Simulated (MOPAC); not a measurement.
# CHBrINSi (SMILES Br[Si]1(I)C=N1): MNDO

What is the vertical ionisation energy of CHBrINSi at MNDO? 

The results are computed with MOPAC 23.2.5.

12 further runs of the same task are left out: 12 set aside as unsound or not needed.

## Step 1: The molecule

CHBrINSi: 6 atoms, total charge 0, spin state singlet. SMILES: `Br[Si]1(I)C=N1`. Geometry: optimised at MNDO.

Bond lengths: Br1–Si2 2.181 Å, Si2–I3 2.327 Å, Si2–C4 1.754 Å, Si2–N5 1.784 Å, C4–N5 1.288 Å, C4–H6 1.078 Å. Angles: Br1–Si2–I3 113.7°, Br1–Si2–C4 118.4°, Br1–Si2–N5 115.0°, I3–Si2–C4 126.2°, I3–Si2–N5 121.3°, C4–Si2–N5 42.7°, Si2–C4–N5 69.9°, Si2–N5–C4 67.4°, Si2–C4–H6 156.2°, N5–C4–H6 133.9°.

## Step 2: The harmonic vibrations at MNDO

job.mop

```
force thermo(200,600,200) singlet mndo aux(precision=6) threads=1
frequencies of CHBrINSi
Br[Si]1(I)C=N1
Br    -1.831705 +1     1.543237 +1     0.743729 +1
Si    -0.017869 +1     0.370347 +1     0.441157 +1
I      1.520669 +1     0.565525 +1     2.175836 +1
C     -0.019738 +1    -0.859727 +1    -0.808763 +1
N      0.512658 +1     0.224643 +1    -1.255984 +1
H     -0.214724 +1    -1.828615 +1    -1.238227 +1
```

Started as:

```console
mopac job.mop
```

job.out:

```text
MOPAC v23.2.5
MNDO CALCULATION RESULTS
[...]
           Empirical Formula: C H N Br Si I  =     6 atoms
      MOLECULAR POINT GROUP   :   C1
[...]
 DIPOLE           X         Y         Z       TOTAL
 POINT-CHG.     1.615     0.934     1.578     2.443
 HYBRID        -0.169    -1.807     0.363     1.851
 SUM            1.446    -0.873     1.941     2.573
          GRADIENT NORM =   0.01268
[...]
          ZERO POINT ENERGY      14.907 KCAL/MOL
[...]
 FREQUENCY            89.95         C 4 -- N 5         +22.6% (281.1%)      1.3%
[...]
 FREQUENCY           160.74         Si2 -- C 4         +45.8% (182.3%)      0.0%
[...]
 FREQUENCY           945.07         C 4 -- H 6         +87.4% ( 98.1%)      0.0%
[...]
 FREQUENCY          1111.08         C 4 -- H 6         +74.1% ( 92.8%)      2.3%
[...]
 FREQUENCY          1878.55         C 4 -- N 5         +54.1% (100.8%)    100.0%
[...]
 FREQUENCY          3473.10         C 4 -- H 6         +96.7% (100.0%)     99.9%
[...]
   TEMP. (K)   PARTITION FUNCTION   H.O.F.    ENTHALPY  HEAT CAPACITY ENTROPY
                                   KCAL/MOL   CAL/MOLE    CAL/K/MOL  CAL/K/MOL
 298.00  VIB.     0.2105D+02                  2120.6630    12.5381    13.1710
         ROT.     0.9526D+06                   888.2803     2.9808    30.3385
         INT.     0.2005D+08                  3008.9433    15.5189    43.5095
         TRA.     0.4098D+28                  1480.4672     4.9680    42.5859
         TOT.                       48.207    4489.4104    20.4870    86.0954
 200.00  VIB.     0.6205D+01                  1021.8232     9.7679     8.7364
         ROT.     0.5237D+06                   596.1613     2.9808    29.1498
[...]
           FORCE CONSTANT IN CARTESIAN COORDINATES (Millidynes/A)
    ATOM   CHEMICAL       X               Y               Z
   NUMBER   SYMBOL  FORCE CONSTANT  FORCE CONSTANT  FORCE CONSTANT
      1      Br        2.710099        0.171781        0.082271
      2      Si        4.452968        6.252372        1.652329
      3       I        0.481784        2.021569        0.067741
      4       C        3.202556        6.836144       14.962955
      5       N        1.045977        2.607675       14.362044
      6       H        1.329890        3.469201        2.831306
[...]
 * JOB ENDED NORMALLY *
[...]
```

Wall time 0.1 s (1 thread of Arm Neoverse V2, shared host).

## Step 3: The doublet cation: the energy at MNDO

run.mop

```
MNDO DOUBLET CHARGE=1 DISP 1SCF AUX(PRECISION=9) THREADS=1


Br    -1.831705 +1     1.543237 +1     0.743729 +1
Si    -0.017869 +1     0.370347 +1     0.441157 +1
I      1.520669 +1     0.565525 +1     2.175836 +1
C     -0.019738 +1    -0.859727 +1    -0.808763 +1
N      0.512658 +1     0.224643 +1    -1.255984 +1
H     -0.214724 +1    -1.828615 +1    -1.238227 +1
```

Started as:

```console
mopac run.mop
```

run.out:

```text
MOPAC v23.2.5
MNDO CALCULATION RESULTS
[...]
           Empirical Formula: C H N Br Si I  =     6 atoms
      MOLECULAR POINT GROUP   :   C1
[...]
     SCF FIELD WAS ACHIEVED
[...]
                              SUM =        269.59327 KCAL/MOL = FINAL HEAT OF FORMATION
          TOTAL ENERGY            =      -1114.93781 EV
          ELECTRONIC ENERGY       =      -2671.89568 EV
          CORE-CORE REPULSION     =       1556.95787 EV
          COSMO AREA              =        146.74 SQUARE ANGSTROMS
          COSMO VOLUME            =        143.64 CUBIC ANGSTROMS
          IONIZATION POTENTIAL    =         16.288570 EV
          ALPHA SOMO LUMO (EV)    =        -16.303 -7.181
          BETA  SOMO LUMO (EV)    =        -16.289 -9.069
          NO. OF ALPHA ELECTRONS  =         14
          NO. OF BETA  ELECTRONS  =         13
          MOLECULAR WEIGHT        =        261.9196         POINT GROUP:  C1
[...]
                             CARTESIAN COORDINATES
   1   Br       -1.831705000     1.543237000     0.743729000
   2   Si       -0.017869000     0.370347000     0.441157000
   3    I        1.520669000     0.565525000     2.175836000
   4    C       -0.019738000    -0.859727000    -0.808763000
   5    N        0.512658000     0.224643000    -1.255984000
   6    H       -0.214724000    -1.828615000    -1.238227000
           Empirical Formula: C H N Br Si I  =     6 atoms
      MOLECULAR POINT GROUP   :   C1
[...]
              NET ATOMIC CHARGES AND DIPOLE CONTRIBUTIONS
  ATOM NO.   TYPE          CHARGE      No. of ELECS.   s-Pop       p-Pop
    1         Br          -0.171351        7.1714     1.99388     5.17747
    2         Si           1.164809        2.8352     1.12056     1.71463
    3          I           0.068359        6.9316     1.98609     4.94555
    4          C          -0.141476        4.1415     1.34741     2.79407
    5          N          -0.142656        5.1427     1.79869     3.34396
    6          H           0.222315        0.7777     0.77769
 DIPOLE           X         Y         Z       TOTAL
 POINT-CHG.     0.371    -4.137    -3.199     5.243
 HYBRID        -0.734    -0.984    -1.972     2.323
 SUM           -0.363    -5.122    -5.170     7.287
[...]
                    (S**2)  =    0.777034
[...]
 * JOB ENDED NORMALLY *
[...]
```

Wall time 0.04 s (1 thread of Arm Neoverse V2, shared host).

## Step 4: Outcome

Level: MNDO.

| quantity | value |
| --- | --- |
| run 2, MNDO: heat of formation | 48.2 kcal/mol |
| run 2, MNDO: lowest harmonic wavenumber | 90 cm⁻¹ |
| run 2, MNDO: highest harmonic wavenumber | 3473 cm⁻¹ |
| run 2, MNDO: zero-point energy | 62.4 kJ/mol |
| doublet cation: total energy | -40.97321 Eh |
| doublet cation: HOMO energy (over α and β) | -16.29 eV |
| doublet cation: LUMO energy (over α and β) | -9.07 eV |
| doublet cation: heat of formation | 269.6 kcal/mol |
| doublet cation: ⟨S²⟩ | 0.777 |
| vertical ionisation energy (to the doublet cation) | 9.600 eV |

In words: The vertical ionisation energy comes to 9.60 eV (221 kcal/mol). All 12 modes (run 2, MNDO) are real, so the shape is a minimum at this level.
